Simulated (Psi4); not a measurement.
**UCAM-B3LYP/cc-pVTZ run of AsH2 (SMILES [AsH2])**

Aim: the vertical ionisation energy of AsH2 at UCAM-B3LYP/cc-pVTZ, from 2 runs. Input form: a QCSchema input.

The calculation is run with Psi4 1.11.

4 further runs of the same task are left out: 3 that didn't finish, 1 set aside as unsound or not needed.

## Step 1: The structure to begin with

AsH2: 3 atoms, total charge 0, spin state doublet. SMILES: `[AsH2]`. Geometry: relaxed at PBE0-D4/def2-TZVP.

Bond lengths: As1–H2 1.526 Å, As1–H3 1.526 Å. Angles: H2–As1–H3 90.7°.

## Step 2: A single-point energy at UCAM-B3LYP/cc-pVTZ

ash2.json

```json
{
  "schema_name": "qcschema_input",
  "schema_version": 1,
  "molecule": {
    "schema_name": "qcschema_molecule",
    "schema_version": 2,
    "symbols": ["As", "H", "H"],
    "geometry": [-1.08339888, 0.61875302, -0.51927784, 1.28578855, 1.50371177, 0.86759216, -0.20237077, -2.12246479, -0.34831432],
    "molecular_charge": 0,
    "molecular_multiplicity": 2,
    "fix_symmetry": "c1",
    "fix_com": true,
    "fix_orientation": true
  },
  "driver": "energy",
  "model": {
    "method": "cam-b3lyp",
    "basis": "cc-pVTZ"
  },
  "keywords": {
    "reference": "uks",
    "puream": true,
    "e_convergence": 1e-09,
    "d_convergence": 1e-08,
    "scf_type": "pk",
    "dft_radial_points": 99,
    "dft_spherical_points": 590,
    "maxiter": 100,
    "scf_properties": ["MAYER_INDICES", "WIBERG_LOWDIN_INDICES", "DIPOLE"]
  }
}
```

On the command line:

```bash
$ psi4 --qcschema ash2.json -n 1 --memory 2200MB
```

stdout, cut to the lines that bear on the results:

```text
[...]
  Running in c1 symmetry.
[...]
  Nuclear repulsion =   23.125517310737859
[...]
  Multiplicity = 2
[...]
  Nalpha       = 18
  Nbeta        = 17
[...]
    Number of basis functions: 71
[...]
   @UKS iter   1: -2236.29417811959911   -2.43021e+00   2.72761e-02 DIIS/ADIIS
[...]
   @UKS iter  11: -2237.20045558667971   -1.18234e-11   4.31417e-09 DIIS
[...]
   @S^2 Observed:                7.536627962E-01
[...]
    Orbital Energies [Eh]
    ---------------------
    Alpha Occupied:
       1A   -425.936229     2A    -53.913882     3A    -48.204694
       4A    -48.202654     5A    -48.201647     6A     -7.073069
       7A     -5.134789     8A     -5.130393     9A     -5.126879
      10A     -1.724392    11A     -1.723457    12A     -1.720629
      13A     -1.719478    14A     -1.717318    15A     -0.709741
      16A     -0.430034    17A     -0.365633    18A     -0.297118
    Alpha Virtual:
      19A      0.055477    20A      0.067477    21A      0.214059
      22A      0.214791    23A      0.247384    24A      0.253564
      25A      0.297850    26A      0.298551    27A      0.303508
[...]
  @UKS Final Energy: -2237.20045558667971
   => Energetics <=
    Nuclear Repulsion Energy =             23.1255173107378589
    One-Electron Energy =               -3161.2275700895670525
    Two-Electron Energy =                 966.3269629752830951
    DFT Exchange-Correlation Energy =     -65.4253657831334436
    Empirical Dispersion Energy =           0.0000000000000000
    VV10 Nonlocal Energy =                  0.0000000000000000
    Total Energy =                      -2237.2004555866797091
[...]
 Multipole Moments:
 ------------------------------------------------------------------------------------
     Multipole            Electronic (a.u.)      Nuclear  (a.u.)        Total (a.u.)
 ------------------------------------------------------------------------------------
 L = 1.  Multiply by 2.5417464519 to convert [e a0] to [Debye]
 Dipole X            :         34.7599617          -34.6687453            0.0912164
 Dipole Y            :        -19.8521867           19.8000966           -0.0520901
 Dipole Z            :         16.6606117          -16.6168909            0.0437208
 Magnitude           :                                                    0.1137775
[...]
```

The result, in JSON:

```text
{
 "driver": "energy",
 "model": {
  "method": "cam-b3lyp",
  "basis": "cc-pVTZ"
 },
 "success": true,
 "return_result": -2237.2004555866797,
 "properties": {
  "calcinfo_nbasis": 71,
  "calcinfo_nmo": 71,
  "calcinfo_nalpha": 18,
  "calcinfo_nbeta": 17,
  "calcinfo_natom": 3,
  "nuclear_repulsion_energy": 23.12551731073786,
  "return_energy": -2237.2004555866797,
  "scf_one_electron_energy": -3161.227570089567,
  "scf_two_electron_energy": 966.3269629752831,
  "scf_xc_energy": -65.42536578313344,
  "scf_dipole_moment": [0.09121641583529083, -0.0520900836055489, 0.04372077204323688],
  "scf_total_energy": -2237.2004555866797,
  "scf_iterations": 11
 }
}
```

Run time: 76 s. Hardware: 1 thread of Intel Xeon at 2.50GHz (Skylake/Cascade Lake), shared host; peak memory 1.4 GiB.

## Step 3: The singlet cation

input.json

```json
{
  "schema_name": "qcschema_input",
  "schema_version": 1,
  "molecule": {
    "schema_name": "qcschema_molecule",
    "schema_version": 2,
    "symbols": ["As", "H", "H"],
    "geometry": [-1.08339888, 0.61875302, -0.51927784, 1.28578855, 1.50371177, 0.86759216, -0.20237077, -2.12246479, -0.34831432],
    "molecular_charge": 1,
    "molecular_multiplicity": 1,
    "fix_symmetry": "c1"
  },
  "driver": "energy",
  "model": {
    "method": "cam-b3lyp",
    "basis": "cc-pVTZ"
  },
  "keywords": {
    "puream": true,
    "e_convergence": 1e-09,
    "d_convergence": 1e-08,
    "scf_type": "pk",
    "dft_radial_points": 99,
    "dft_spherical_points": 590,
    "scf_properties": ["DIPOLE", "LOWDIN_CHARGES", "QUADRUPOLE"]
  }
}
```

On the command line:

```bash
$ psi4 --qcschema input.json -n 1 --memory 2200MB
```

stdout, cut to the lines that bear on the results:

```text
[...]
  Running in c1 symmetry.
[...]
  Nuclear repulsion =   23.125517310737862
[...]
  Multiplicity = 1
[...]
  Nalpha       = 17
  Nbeta        = 17
[...]
    Number of basis functions: 71
[...]
   @RKS iter   1: -2236.17249702804111   -2.30853e+00   2.52960e-02 DIIS/ADIIS
[...]
   @RKS iter   9: -2236.85071428581614   -8.18545e-12   4.38079e-09 DIIS
[...]
    Orbital Energies [Eh]
    ---------------------
    Doubly Occupied:
       1A   -426.287473     2A    -54.262652     3A    -48.555638
       4A    -48.550168     5A    -48.549108     6A     -7.420175
       7A     -5.490267     8A     -5.472439     9A     -5.468759
      10A     -2.077617    11A     -2.073241    12A     -2.070282
      13A     -2.057759    14A     -2.055902    15A     -1.000978
      16A     -0.713707    17A     -0.649857
[...]
  @RKS Final Energy: -2236.85071428581614
   => Energetics <=
    Nuclear Repulsion Energy =             23.1255173107378624
    One-Electron Energy =               -3149.4028375175494148
    Two-Electron Energy =                 954.6878128672711910
    DFT Exchange-Correlation Energy =     -65.2612069462755500
    Empirical Dispersion Energy =           0.0000000000000000
    VV10 Nonlocal Energy =                  0.0000000000000000
    Total Energy =                      -2236.8507142858161387
[...]
 Multipole Moments:
 ------------------------------------------------------------------------------------
     Multipole            Electronic (a.u.)      Nuclear  (a.u.)        Total (a.u.)
 ------------------------------------------------------------------------------------
 L = 1.  Multiply by 2.5417464519 to convert [e a0] to [Debye]
 Dipole X            :         -1.5759832            1.9492763            0.3732931
 Dipole Y            :          0.8166562           -1.0100898           -0.1934336
 Dipole Z            :          0.0000000            0.0000000            0.0000000
 Magnitude           :                                                    0.4204334
 L = 2.  Multiply by 1.3450342976 to convert [e a0^2] to [Debye ang]
 Quadrupole XX       :        -19.5582558            7.9994804          -11.5587754
 Quadrupole XY       :          0.1172853            0.2184257            0.3357110
[...]
```

The result, in JSON:

```text
{
 "driver": "energy",
 "model": {
  "method": "cam-b3lyp",
  "basis": "cc-pVTZ"
 },
 "success": true,
 "return_result": -2236.850714285816,
 "properties": {
  "calcinfo_nbasis": 71,
  "calcinfo_nmo": 71,
  "calcinfo_nalpha": 17,
  "calcinfo_nbeta": 17,
  "calcinfo_natom": 3,
  "nuclear_repulsion_energy": 23.125517310737862,
  "return_energy": -2236.850714285816,
  "scf_one_electron_energy": -3149.4028375175494,
  "scf_two_electron_energy": 954.6878128672712,
  "scf_xc_energy": -65.26120694627555,
  "scf_dipole_moment": [0.37329306674844065, -0.19343360881579108, 5.3913376018344615e-15],
  "scf_total_energy": -2236.850714285816,
  "scf_iterations": 9
 }
}
```

It took 61 s on 1 thread of Intel Xeon at 2.50GHz (Skylake/Cascade Lake), shared host; peak memory 1.4 GiB.

## Step 4: Summary of results

Level: UCAM-B3LYP/cc-pVTZ.

| quantity | value |
| --- | --- |
| doublet AsH2: total energy | -2237.20046 Eh |
| doublet AsH2: dipole moment | 0.29 D |
| doublet AsH2: HOMO energy (highest over α and β) | -8.08 eV |
| doublet AsH2: LUMO energy (lowest over α and β) | -2.15 eV |
| doublet AsH2: ⟨S²⟩ | 0.754 |
| singlet cation: total energy | -2236.85071 Eh |
| singlet cation: HOMO energy | -17.68 eV |
| singlet cation: LUMO energy | -10.94 eV |
| singlet cation: HOMO–LUMO gap | 6.74 eV |
| vertical ionisation energy (to the singlet cation) | 9.517 eV |

In words: The vertical ionisation energy comes to 9.52 eV (219 kcal/mol). Only the singlet of the ionised species was computed; a triplet could lie lower.
